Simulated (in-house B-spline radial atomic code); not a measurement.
# Xe³⁶⁺: excited configurations

Wanted: excitation energies of Xe³⁶⁺ as differences of total energies (ΔSCF).

The numbers are computed with in-house B-spline radial atomic code version 1 (Dirac-Hartree-Fock, average of configuration, Fermi nucleus, basis-set limit), except any that are marked as measured or tabulated.

## 1. Starting point

```
element       : xenon (Z = 54)
charge        : +36
electrons     : 18
configuration : [Ne] 3s2 3p6
Hamiltonian   : Dirac-Coulomb
nucleus       : Fermi, rms radius 4.786 fm
```

The outer shells:

[Ne] 3s2 3p6
```
[Ne] core
3s [↑↓]
3p [↑↓][↑↓][↑↓]
```

Input settings:

```ini
Z = 54
electrons = 18.0
configuration = [Ne] 3s2 3p6
hamiltonian = dirac
method = hf
spin_polarised = False
nucleus = fermi
rms_radius = 4.7859
mass_number = 132
atomic_mass = 131.90415508346
speed_of_light = 137.035999084
```

From the earlier run of the reference: total energy -6425.398594 hartree. Levels, eight at most:

| orbital | occupation | energy (eV) | <r> (bohr) |
| --- | --- | --- | --- |
| 1s1/2 | 2 | -36731.2 | 0.02665 |
| 2s1/2 | 2 | -7426.14 | 0.1127 |
| 2p1/2 | 2 | -7093.52 | 0.09508 |
| 2p3/2 | 4 | -6761.76 | 0.1006 |
| 3s1/2 | 2 | -2772.42 | 0.2800 |
| 3p1/2 | 2 | -2637.76 | 0.2676 |
| 3p3/2 | 4 | -2558.65 | 0.2763 |

## 2. Run with [Ne] 3s2 3p5 7d1

Settings: those of step 1 with these lines changed.

```diff
@@ -2,3 +2,3 @@
 electrons = 18.0
-configuration = [Ne] 3s2 3p6
+configuration = [Ne] 3s2 3p5 7d1
 hamiltonian = dirac
```

Results of the run (chosen fields of its result record, rounded):

```text
{
  "status": "converged",
  "scf [iteration, energy, orbital gradient]": [
    [1, -6309.75689827, 7.99],
    [2, -6344.9198952, 0.453],
    [3, -6345.03036361, 0.212],
    [4, -6345.0546493, 0.0994],
    [5, -6345.06147862, 0.00626],
    [6, -6345.06150507, 4.04e-05],
    [7, -6345.06150507, 4.97e-07]
  ],
  "energy [hartree]": {"total": -6345.06150507, "kinetic": 6800.88354395, "nuclear": -13986.8555154, "coulomb": 955.099092118, "exact_exchange": -114.188625728},
  "breit [hartree]": {"gaunt": 5.792753, "retardation": -0.5573247, "frequency_dependence": -0.06331508},
  "qed [hartree]": {"self_energy": 4.395388, "uehling": -0.6101302, "wichmann_kroll": 0.01443691},
  "recoil [hartree]": 0.01965492,
  "total_with_corrections [hartree]": -6336.07004277,
  "orbitals [hartree, bohr; first row names the columns]": [
    ["name", "occ", "eps", "<r>"],
    ["1s1/2", 2.0, -1353.6883, 0.026648],
    ["2s1/2", 2.0, -276.13463, 0.11261],
    ["2p1/2", 2.0, -263.9884, 0.095068],
    ["2p3/2", 4.0, -251.76333, 0.10058],
    ["3s1/2", 2.0, -103.99662, 0.27862],
    ["3p1/2", 1.6667, -99.334075, 0.26573],
    ["3p3/2", 3.3333, -96.391124, 0.27426],
    ["7d3/2", 0.4, -14.646565, 1.8143],
    ["7d5/2", 0.6, -14.60445, 1.8199]
  ],
  "sum_r [bohr^k]": {"-1": 259.0204, "1": 4.602937, "2": 4.418624},
  "energy_minus_base [hartree]": 80.3370888,
  "energy_minus_base_with_corrections [hartree]": 80.2545026
}
```

It took 0.7 s on 1 thread, shared host.

energy_minus_base is the energy less that of the reference run.

## 3. [He] 2s2 2p5 3s2 3p6 5g1

Settings: those of step 2 with these lines changed.

```diff
@@ -2,3 +2,3 @@
 electrons = 18.0
-configuration = [Ne] 3s2 3p5 7d1
+configuration = [He] 2s2 2p5 3s2 3p6 5g1
 hamiltonian = dirac
```

Main fields:

```text
{
  "status": "converged",
  "scf [iteration, energy, orbital gradient]": [
    [1, -6164.14128025, 7.53],
    [2, -6200.58508326, 0.522],
    [3, -6200.66324727, 0.248],
    [4, -6200.68080433, 0.118],
    [5, -6200.68590788, 0.00645],
    [6, -6200.6859207, 4.7e-05],
    [7, -6200.6859207, 1.17e-06],
    [8, -6200.6859207, 3.04e-08]
  ],
  "energy [hartree]": {"total": -6200.6859207, "kinetic": 6650.11881221, "nuclear": -13657.2639308, "coulomb": 912.719331862, "exact_exchange": -106.260133991},
  "breit [hartree]": {"gaunt": 5.448858, "retardation": -0.5171416, "frequency_dependence": -0.05695325},
  "qed [hartree]": {"self_energy": 4.395812, "uehling": -0.6110651, "wichmann_kroll": 0.01445664},
  "recoil [hartree]": 0.01958066,
  "total_with_corrections [hartree]": -6191.99237295,
  "orbitals [hartree, bohr; first row names the columns]": [
    ["name", "occ", "eps", "<r>"],
    ["1s1/2", 2.0, -1359.4183, 0.026633],
    ["2s1/2", 2.0, -278.52358, 0.1121],
    ["2p1/2", 1.6667, -267.54065, 0.094858],
    ["2p3/2", 3.3333, -255.16559, 0.10035],
    ["3s1/2", 2.0, -104.3701, 0.2765],
    ["3p1/2", 2.0, -99.615058, 0.26298],
    ["3p3/2", 4.0, -96.603536, 0.27145],
    ["5g7/2", 0.44444, -27.516741, 0.73523],
    ["5g9/2", 0.55556, -27.496441, 0.73617]
  ],
  "sum_r [bohr^k]": {"-1": 252.9169, "1": 3.670593, "2": 1.357196},
  "energy_minus_base [hartree]": 224.712673,
  "energy_minus_base_with_corrections [hartree]": 224.332172
}
```

Wall time 0.71 s (1 thread, shared host).

## 4. Run with [Ne] 3s2 3p5 5d1

Settings: those of step 3 with these lines changed.

```diff
@@ -2,3 +2,3 @@
 electrons = 18.0
-configuration = [He] 2s2 2p5 3s2 3p6 5g1
+configuration = [Ne] 3s2 3p5 5d1
 hamiltonian = dirac
```

Main fields:

```text
{
  "status": "converged",
  "scf [iteration, energy, orbital gradient]": [
    [1, -6324.41766231, 7.98],
    [2, -6359.51473563, 0.454],
    [3, -6359.6276417, 0.213],
    [4, -6359.65243448, 0.0995],
    [5, -6359.65939048, 0.00633],
    [6, -6359.65941821, 3.99e-05],
    [7, -6359.65941821, 4.81e-07]
  ],
  "energy [hartree]": {"total": -6359.65941821, "kinetic": 6815.57271075, "nuclear": -14028.2632345, "coulomb": 967.330223405, "exact_exchange": -114.299117842},
  "breit [hartree]": {"gaunt": 5.797806, "retardation": -0.5585766, "frequency_dependence": -0.06329689},
  "qed [hartree]": {"self_energy": 4.395126, "uehling": -0.6100922, "wichmann_kroll": 0.01443601},
  "recoil [hartree]": 0.01967698,
  "total_with_corrections [hartree]": -6350.66433826,
  "orbitals [hartree, bohr; first row names the columns]": [
    ["name", "occ", "eps", "<r>"],
    ["1s1/2", 2.0, -1352.9164, 0.026648],
    ["2s1/2", 2.0, -275.38955, 0.11262],
    ["2p1/2", 2.0, -263.23599, 0.09508],
    ["2p3/2", 4.0, -251.01347, 0.1006],
    ["3s1/2", 2.0, -103.34455, 0.27878],
    ["3p1/2", 1.6667, -98.675179, 0.26592],
    ["3p3/2", 3.3333, -95.736822, 0.27446],
    ["5d3/2", 0.4, -29.291219, 0.86751],
    ["5d5/2", 0.6, -29.172576, 0.87149]
  ],
  "sum_r [bohr^k]": {"-1": 259.7872, "1": 3.656604, "2": 1.564522},
  "energy_minus_base [hartree]": 65.7391757,
  "energy_minus_base_with_corrections [hartree]": 65.6602071
}
```

Wall time 0.64 s (1 thread, shared host).

## 5. [Ne] 3s2 3p5 6p1

Settings: those of step 4 with these lines changed.

```diff
@@ -2,3 +2,3 @@
 electrons = 18.0
-configuration = [Ne] 3s2 3p5 5d1
+configuration = [Ne] 3s2 3p5 6p1
 hamiltonian = dirac
```

Main fields:

```text
{
  "status": "converged",
  "scf [iteration, energy, orbital gradient]": [
    [1, -6316.17173279, 8.01],
    [2, -6351.18258454, 0.459],
    [3, -6351.3022191, 0.214],
    [4, -6351.32839003, 0.1],
    [5, -6351.33569329, 0.00653],
    [6, -6351.33572419, 4.2e-05],
    [7, -6351.33572419, 5.07e-07]
  ],
  "energy [hartree]": {"total": -6351.33572419, "kinetic": 6807.51799379, "nuclear": -14004.1030311, "coulomb": 959.487600573, "exact_exchange": -114.238287433},
  "breit [hartree]": {"gaunt": 5.80023, "retardation": -0.558587, "frequency_dependence": -0.06349593},
  "qed [hartree]": {"self_energy": 4.395681, "uehling": -0.6101256, "wichmann_kroll": 0.01443689},
  "recoil [hartree]": 0.01967046,
  "total_with_corrections [hartree]": -6342.33791511,
  "orbitals [hartree, bohr; first row names the columns]": [
    ["name", "occ", "eps", "<r>"],
    ["1s1/2", 2.0, -1353.3839, 0.026648],
    ["2s1/2", 2.0, -275.87535, 0.11262],
    ["2p1/2", 2.0, -263.72433, 0.095072],
    ["2p3/2", 4.0, -251.50126, 0.10059],
    ["3s1/2", 2.0, -103.76228, 0.27865],
    ["3p1/2", 1.6667, -99.100231, 0.26575],
    ["3p3/2", 3.3333, -96.158091, 0.27428],
    ["6p1/2", 0.33333, -21.0858, 1.2915],
    ["6p3/2", 0.66667, -20.800476, 1.3096]
  ],
  "sum_r [bohr^k]": {"-1": 259.3398, "1": 4.089073, "2": 2.609182},
  "energy_minus_base [hartree]": 74.0628697,
  "energy_minus_base_with_corrections [hartree]": 73.9866302
}
```

Wall time 0.5 s (1 thread, shared host).

## 6. [Ne] 3s1 3p6 6d1

Settings: those of step 5 with these lines changed.

```diff
@@ -2,3 +2,3 @@
 electrons = 18.0
-configuration = [Ne] 3s2 3p5 6p1
+configuration = [Ne] 3s1 3p6 6d1
 hamiltonian = dirac
```

Main fields:

```text
{
  "status": "converged",
  "scf [iteration, energy, orbital gradient]": [
    [1, -6308.59473164, 8.37],
    [2, -6343.4579929, 0.447],
    [3, -6343.57344082, 0.208],
    [4, -6343.59871386, 0.097],
    [5, -6343.60578679, 0.00691],
    [6, -6343.60581521, 2.97e-05],
    [7, -6343.60581521, 3.7e-07]
  ],
  "energy [hartree]": {"total": -6343.60581521, "kinetic": 6794.29844254, "nuclear": -13985.9514241, "coulomb": 961.464799405, "exact_exchange": -113.417633048},
  "breit [hartree]": {"gaunt": 5.822035, "retardation": -0.5669081, "frequency_dependence": -0.06577312},
  "qed [hartree]": {"self_energy": 4.338768, "uehling": -0.6024253, "wichmann_kroll": 0.01425784},
  "recoil [hartree]": 0.01941746,
  "total_with_corrections [hartree]": -6334.64644411,
  "orbitals [hartree, bohr; first row names the columns]": [
    ["name", "occ", "eps", "<r>"],
    ["1s1/2", 2.0, -1353.1761, 0.02665],
    ["2s1/2", 2.0, -275.62408, 0.11277],
    ["2p1/2", 2.0, -263.59487, 0.094981],
    ["2p3/2", 4.0, -251.37454, 0.10048],
    ["3s1/2", 1.0, -104.06385, 0.27845],
    ["3p1/2", 2.0, -98.825689, 0.26601],
    ["3p3/2", 4.0, -95.874678, 0.27462],
    ["6d3/2", 0.4, -20.096923, 1.3007],
    ["6d5/2", 0.6, -20.029556, 1.3054]
  ],
  "sum_r [bohr^k]": {"-1": 259.0036, "1": 4.083205, "2": 2.619693},
  "energy_minus_base [hartree]": 81.7927787,
  "energy_minus_base_with_corrections [hartree]": 81.6781012
}
```

It took 0.65 s on 1 thread, shared host.

## 7. Energies above the reference

| net move | configuration | energy above the reference (eV) | with Breit, QED, recoil (eV) | largest <r> (bohr) |
| --- | --- | --- | --- | --- |
| 3p → 5d | [Ne] 3s2 3p5 5d1 | 1788.85 | 1786.71 | 0.871 |
| 3p → 6p | [Ne] 3s2 3p5 6p1 | 2015.35 | 2013.28 | 1.31 |
| 3p → 7d | [Ne] 3s2 3p5 7d1 | 2186.08 | 2183.84 | 1.82 |
| 3s → 6d | [Ne] 3s1 3p6 6d1 | 2225.69 | 2222.57 | 1.31 |
| 2p → 5g | [He] 2s2 2p5 3s2 3p6 5g1 | 6114.74 | 6104.39 | 0.736 |

Quantum defects of the promoted electron, δ = n − ζ/√(−2ε) with ζ = 37 and ε its orbital energy in hartree:

| promotion | δ |
| --- | --- |
| 3p → 5d | 0.160 |
| 3p → 6p | 0.277 |
| 3p → 7d | 0.158 |
| 3s → 6d | 0.158 |
| 2p → 5g | 0.011 |

**Reading.** The lowest of them is 3p → 5d at 1788.85 eV and the highest 2p → 5g at 6114.74 eV. Koopmans' estimate of the ionisation threshold is 2558.65 eV; 1 configuration exceeds it by over 2 % and could autoionise. Two partly filled shells share a symmetry and can mix in the average, which may lower the energy, for: 3p → 6p. These are averages over configurations, without correlation, not spectroscopic levels.
